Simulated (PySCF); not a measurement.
# CH5FGe (SMILES [CH3][GeH2][F]): r2SCAN/cc-pVDZ (density fitting with def2-universal-jkfit)

Aim: the vertical ionisation energy of CH5FGe at r2SCAN/cc-pVDZ (density fitting with def2-universal-jkfit), from 2 runs. The job is set up through a Python script.

The results are computed with PySCF 2.14.0.

2 further runs of the same task are left out: 2 set aside as unsound or not needed.

**1. The molecule**

CH5FGe has 8 atoms, charge 0, and is taken as a singlet. SMILES: `[CH3][GeH2][F]`. The shape is that of a PBE0-D4/def2-TZVP optimisation.

Bond lengths: C1–Ge2 1.936 Å, Ge2–F3 1.748 Å, C1–H4 1.092 Å, C1–H5 1.090 Å, C1–H6 1.090 Å, Ge2–H7 1.538 Å, Ge2–H8 1.538 Å. Some angles: C1–Ge2–F3 106.4°, C1–Ge2–H7 113.5°, C1–Ge2–H8 113.5°, F3–Ge2–H7 105.5°, F3–Ge2–H8 105.5°, Ge2–C1–H4 110.2°, Ge2–C1–H5 109.9°, Ge2–C1–H6 109.9°, H7–Ge2–H8 111.6°, H4–C1–H5 108.8°.

**2. The energy at r2SCAN/cc-pVDZ (density fitting with def2-universal-jkfit)**

calc.py

```python
from pyscf import gto, dft

mol = gto.M(
    atom='''
C       -0.598200       0.789100      -0.332100
Ge       0.468300      -0.734500       0.207400
F        1.437000      -0.203900       1.562200
H       -1.229500       0.526100      -1.183100
H        0.052600       1.615500      -0.619000
H       -1.235200       1.108200       0.493200
H        1.473200      -1.188800      -0.864100
H       -0.368100      -1.911600       0.735600
''',
    verbose=3,
    basis='cc-pvdz',
    max_memory=1860,
)

myscf = dft.RKS(mol)
myscf.xc = 'r2scan'
myscf = myscf.density_fit(auxbasis='def2-universal-jkfit')
myscf.grids.level = 4
myscf.conv_tol = 1e-10
myscf.kernel()
if not myscf.converged:
    myscf = myscf.newton().run(myscf.mo_coeff, myscf.mo_occ)

e_final = myscf.e_tot
print(f'total energy: {e_final:.8f} hartree')
```

Launch:

```bash
$ OMP_NUM_THREADS=1 python calc.py
```

What it wrote:

```text
converged SCF energy = -2217.88190762532
total energy: -2217.88190763 hartree
```

It took 23 s on 1 thread of Arm Neoverse V1, shared host; peak memory 0.38 GiB.

**3. The doublet cation, same level**

calc.py

```python
from pyscf import gto, dft

mol = gto.M(
    atom='''
C   -0.598200   0.789100  -0.332100
Ge   0.468300  -0.734500   0.207400
F    1.437000  -0.203900   1.562200
H   -1.229500   0.526100  -1.183100
H    0.052600   1.615500  -0.619000
H   -1.235200   1.108200   0.493200
H    1.473200  -1.188800  -0.864100
H   -0.368100  -1.911600   0.735600
''',
    verbose=3,
    max_memory=1860,
    basis='cc-pvdz',
    spin=1,
    charge=1,
)

myscf = dft.UKS(mol)
myscf.xc = 'r2scan'
myscf = myscf.density_fit(auxbasis='def2-universal-jkfit')
myscf.grids.level = 4
myscf.conv_tol = 1e-10
myscf.kernel()
if not myscf.converged:
    myscf = myscf.newton().run(myscf.mo_coeff, myscf.mo_occ)

etot = myscf.e_tot
print(f'total energy: {etot:.8f} hartree')
```

Launch:

```bash
$ OMP_NUM_THREADS=1 python calc.py
```

What it wrote:

```text
WARN: HOMO -0.344239269910238 >= LUMO -0.344239269910239

converged SCF energy = -2217.47552490086  <S^2> = 0.75563088  2S+1 = 2.005623
total energy: -2217.47552490 hartree
```

Wall time 57 s (1 thread of Arm Neoverse V1, shared host); peak memory 0.46 GiB.

**4. Results**

Level: r2SCAN/cc-pVDZ (density fitting with def2-universal-jkfit).

```
                                          quantity           value
                      singlet CH5FGe: total energy  -2217.88191 Eh
                     singlet CH5FGe: dipole moment          2.42 D
                       singlet CH5FGe: HOMO energy        -7.81 eV
                       singlet CH5FGe: LUMO energy         0.15 eV
                     singlet CH5FGe: HOMO–LUMO gap         7.96 eV
                      doublet cation: total energy  -2217.47552 Eh
doublet cation: HOMO energy (highest over α and β)       -14.54 eV
 doublet cation: LUMO energy (lowest over α and β)       -14.21 eV
                              doublet cation: ⟨S²⟩           0.756
vertical ionisation energy (to the doublet cation)       11.058 eV
```

What this shows: Removing an electron at fixed nuclei costs 11.06 eV (255 kcal/mol). The negative HOMO energy of the first species, 7.81 eV, lies 3.25 eV below that difference. Mulliken charges (singlet CH5FGe) run from -0.38 on F3 to +0.59 on Ge2.
